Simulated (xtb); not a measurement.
**AlSi2H5O4 ((OH)1Al(OSiH2)2O) at 3 levels**

Wanted: a comparison of 3 runs (GFN2-xTB, GFN0-xTB, GFN1-xTB) of AlSi2H5O4 ((OH)1Al(OSiH2)2O). 

The results are computed with xtb 6.7.1.

2 further runs of the same task are left out: 2 set aside as unsound or not needed.

## Step 1: The structure to begin with

AlSi2H5O4 has 12 atoms, charge 0, and is taken as a triplet. Geometry: a GFN2-xTB relaxation, a rough one for these elements and not checked as a minimum. That shape belongs to the parent species and isn't relaxed for this state.

Bond lengths: Al1–O2 1.634 Å, Al1–O3 1.690 Å, O3–Si4 1.632 Å, Si4–O5 1.625 Å, O5–Si6 1.625 Å, Al1–O7 1.685 Å, Si6–O7 1.633 Å, O2–H8 0.946 Å, Si4–H9 1.457 Å, Si4–H10 1.457 Å, Si6–H11 1.457 Å, Si6–H12 1.457 Å. Some angles: O2–Al1–O3 127.9°, O2–Al1–O7 123.9°, O3–Al1–O7 108.2°, Al1–O3–Si4 129.9°, O3–Si4–O5 110.0°, Si4–O5–Si6 131.9°, O5–Si6–O7 109.9°, Al1–O7–Si6 130.1°, Al1–O2–H8 148.6°, O3–Si4–H9 106.9°.

## Step 2: Energy and forces at GFN2-xTB (run 1)

detailed.inp

```
$chrg 0
$spin 2
$end
```

geom.xyz

```xyz
12
(OH)1Al(OSiH2)2O
Al    -0.965020    -0.495340     1.083130
O     -2.015700    -1.008860     2.224110
O      0.682420    -0.166300     1.262710
Si     1.770380     0.363100     0.167840
O      1.050940     0.565990    -1.275570
Si    -0.479590     0.328770    -1.768730
O     -1.389850    -0.197370    -0.519570
H     -2.172300    -1.259910     3.122530
H      2.760870    -0.693040     0.009310
H      2.214250     1.676960     0.613090
H     -1.005890     1.628720    -2.163250
H     -0.450530    -0.742720    -2.755590
```

Launch:

```
$ xtb geom.xyz --gfn 2 --json -I detailed.inp --grad > geom.out 2> xtb.err
```

Log:

```text
* xtb version 6.7.1
[...]
          :  # basis functions                  51          :
[...]
          :  # electrons                        40          :
[...]
          :  Hamiltonian                  GFN2-xTB          :
[...]
          :  net charge                          0          :
          :  unpaired electrons                  2          :
[...]
   *** convergence criteria satisfied after 29 iterations ***
[...]
         ::                     SUMMARY                     ::
         :::::::::::::::::::::::::::::::::::::::::::::::::::::
         :: total energy             -23.576548886521 Eh    ::
         :: gradient norm              0.096960605805 Eh/a0 ::
         :: HOMO-LUMO gap              1.360580857831 eV    ::
         ::.................................................::
         :: SCC energy               -23.731620520414 Eh    ::
         :: -> isotropic ES            0.147695209387 Eh    ::
         :: -> anisotropic ES         -0.006390001125 Eh    ::
         :: -> anisotropic XC         -0.002593031080 Eh    ::
         :: -> dispersion             -0.008873120037 Eh    ::
         :: repulsion energy           0.155071633893 Eh    ::
         :: add. restraining           0.000000000000 Eh    ::
         :: total charge               0.000000000013 e     ::
         :::::::::::::::::::::::::::::::::::::::::::::::::::::
[...]
        21        1.0000           -0.2319612              -6.3120 (HOMO)
        22                         -0.1819608              -4.9514 (LUMO)
[...]
     #   Z          covCN         q      C6AA      α(0)
     1  13 Al       2.837     0.392    92.925    19.648
     2   8 O        1.542    -0.515    23.300     6.512
     3   8 O        1.504    -0.438    21.734     6.287
     4  14 Si       3.917     0.569    95.049    18.645
     5   8 O        1.539    -0.431    21.546     6.262
     6  14 Si       3.919     0.568    95.077    18.648
     7   8 O        1.504    -0.432    21.608     6.269
     8   1 H        0.808     0.283     0.775     1.382
     9   1 H        0.920    -0.000     3.061     2.736
    10   1 H        0.920    -0.000     3.063     2.737
    11   1 H        0.920     0.003     3.015     2.716
    12   1 H        0.920     0.003     3.013     2.715
[...]
          | TOTAL ENERGY              -23.576548886521 Eh   |
          | GRADIENT NORM               0.096960605805 Eh/α |
          | HOMO-LUMO GAP               1.360580857831 eV   |
           -------------------------------------------------
[...]
```

Standard error:

```text
normal termination of xtb
```

It took 0.033 s on 1 thread of AMD EPYC 9R45 (Zen 5), shared host.

## Step 3: Energy and forces at GFN0-xTB (run 2)

.CHRG

```
0
```

.UHF

```
2
```

struc.tmol

```
$coord
     -1.823623504786     -0.936056938572      2.046819057366  al
     -3.809120949408     -1.906469098090      4.202958771041  o
      1.289586901967     -0.314261454525      2.386176074826  o
      3.345533336515      0.686159555852      0.317171632757  si
      1.985988773414      1.069566089277     -2.410477952789  o
     -0.906293752109      0.621285257993     -3.342415288409  si
     -2.626435854311     -0.372975245217     -0.981845002572  o
     -4.105052060525     -2.380884841677      5.900726515928  h
      5.217288165696     -1.309655793411      0.017593350220  h
      4.184326071453      3.168995121952      1.158572189747  h
     -1.900856611500      3.077834733700     -4.087950039097  h
     -0.851378310928     -1.403537387282     -5.207310411758  h
$end
```

Launch:

```
$ xtb --grad --json --gfn 0 -- struc.tmol | tee struc.out
```

Log:

```text
* xtb version 6.7.1
[...]
          :  # basis functions                  56          :
[...]
          :  # electrons                        40          :
[...]
 Zeroth order Hamiltonian       ...        0 min,  0.000 sec ( 12.175%)
[...]
         ::                     SUMMARY                     ::
         :::::::::::::::::::::::::::::::::::::::::::::::::::::
         :: total energy             -20.614662434557 Eh    ::
         :: gradient norm              0.073321647624 Eh/a0 ::
         :: HOMO-LUMO gap              0.841544047356 eV    ::
         ::.................................................::
         :: H0 energy                -20.508945283629 Eh    ::
         :: repulsion energy           0.156784461641 Eh    ::
         :: electrostat energy        -0.258417382277 Eh    ::
         :: -> Gsolv                   0.000000000000 Eh    ::
         ::    -> Gsasa                0.000000000000 Eh    ::
         ::    -> Gshift               0.000000000000 Eh    ::
         :: dispersion energy         -0.004084230292 Eh    ::
         :: short-range corr.          0.000000000000 Eh    ::
         :: add. restraining           0.000000000000 Eh    ::
         :: total charge              -0.000000000000 e     ::
         :::::::::::::::::::::::::::::::::::::::::::::::::::::
[...]
        21        1.0000           -0.2456862              -6.6855 (HOMO)
        22                         -0.2147600              -5.8439 (LUMO)
[...]
     #   Z          covCN         q      C6AA      α(0)
     1  13 al       2.837     0.503   133.242    22.483
     2   8 o        1.542    -0.558    24.090     6.634
     3   8 o        1.504    -0.496    22.787     6.449
     4  14 si       3.917     0.729   129.496    21.005
     5   8 o        1.539    -0.632    25.845     6.871
     6  14 si       3.919     0.726   129.575    21.011
     7   8 o        1.504    -0.479    22.423     6.397
     8   1 h        0.808     0.359     0.568     1.184
     9   1 h        0.920    -0.039     3.827     3.060
    10   1 h        0.920    -0.039     3.823     3.058
    11   1 h        0.920    -0.037     3.792     3.046
    12   1 h        0.920    -0.037     3.797     3.047
[...]
          | TOTAL ENERGY              -20.614662434557 Eh   |
          | GRADIENT NORM               0.073321647624 Eh/α |
          | HOMO-LUMO GAP               0.841544047356 eV   |
           -------------------------------------------------
[...]
```

Standard error:

```text
normal termination of xtb
```

Run time: 0.025 s. Hardware: 1 thread of AMD EPYC 9R45 (Zen 5), shared host.

## Step 4: Energy and forces at GFN1-xTB (run 3)

mol.coord

```
$coord
     -1.823623504786     -0.936056938572      2.046819057366  al
     -3.809120949408     -1.906469098090      4.202958771041  o
      1.289586901967     -0.314261454525      2.386176074826  o
      3.345533336515      0.686159555852      0.317171632757  si
      1.985988773414      1.069566089277     -2.410477952789  o
     -0.906293752109      0.621285257993     -3.342415288409  si
     -2.626435854311     -0.372975245217     -0.981845002572  o
     -4.105052060525     -2.380884841677      5.900726515928  h
      5.217288165696     -1.309655793411      0.017593350220  h
      4.184326071453      3.168995121952      1.158572189747  h
     -1.900856611500      3.077834733700     -4.087950039097  h
     -0.851378310928     -1.403537387282     -5.207310411758  h
$end
```

Launch:

```
$ xtb --grad --chrg 0 --uhf 2 --gfn1 -- mol.coord | tee xtb.out
```

Log:

```text
* xtb version 6.7.1
[...]
[WARNING] Please study the warnings concerning your input carefully
-1- prog_main_parseArguments: The use of '--gfn1' is discouraged, please use '--gfn 1' next time
########################################################################
[...]
          :  # basis functions                  56          :
[...]
          :  # electrons                        40          :
[...]
          :  Hamiltonian                  GFN1-xTB          :
[...]
          :  net charge                          0          :
          :  unpaired electrons                  2          :
[...]
   *** convergence criteria satisfied after 17 iterations ***
[...]
         ::                     SUMMARY                     ::
         :::::::::::::::::::::::::::::::::::::::::::::::::::::
         :: total energy             -26.771802624706 Eh    ::
         :: gradient norm              0.176178527894 Eh/a0 ::
         :: HOMO-LUMO gap              1.841017371802 eV    ::
         ::.................................................::
         :: SCC energy               -26.930728423810 Eh    ::
         :: -> electrostatic           0.149680480307 Eh    ::
         :: repulsion energy           0.163833614038 Eh    ::
         :: dispersion energy         -0.004907814935 Eh    ::
         :: halogen bond corr.         0.000000000000 Eh    ::
         :: add. restraining           0.000000000000 Eh    ::
         :: total charge               0.000000000011 e     ::
         :::::::::::::::::::::::::::::::::::::::::::::::::::::
[...]
        21        1.0000           -0.2136601              -5.8140 (HOMO)
        22                         -0.1460040              -3.9730 (LUMO)
[...]
          | TOTAL ENERGY              -26.771802624706 Eh   |
          | GRADIENT NORM               0.176178527894 Eh/α |
          | HOMO-LUMO GAP               1.841017371802 eV   |
           -------------------------------------------------
[...]
```

Standard error:

```text
normal termination of xtb
```

Run time: 0.038 s. Hardware: 1 thread of AMD EPYC 9R45 (Zen 5), shared host.

## Step 5: All runs side by side

| run | level | energy (Eh) | dipole moment (D) | HOMO energy (eV) | LUMO energy (eV) | wall time |
| --- | --- | --- | --- | --- | --- | --- |
| 1 | GFN2-xTB | -23.576549 | 3.96 | -6.31 | -4.95 | 0.033 s |
| 2 | GFN0-xTB | -20.614662 | 3.11 | -6.69 | -5.84 | 0.025 s |
| 3 | GFN1-xTB | -26.771803 | 5.49 | -5.81 | -3.97 | 0.038 s |

## Step 6: Outcome

```
                          quantity          value
               run 3: total energy   -26.77180 Eh
              run 3: dipole moment         5.49 D
run 3: HOMO energy (partly filled)       -5.81 eV
                run 3: LUMO energy       -3.97 eV
          run 3: dispersion energy  -12.89 kJ/mol
   run 3: largest force on an atom     5.191 eV/Å
```

In words: The dipole moment (its size) runs from 3.11 D (GFN0-xTB) to 5.49 D (GFN1-xTB). Force-field and semi-empirical energies have zeros of their own, so their totals don't compare. All runs together took 0.096 s, the longest 0.038 s.
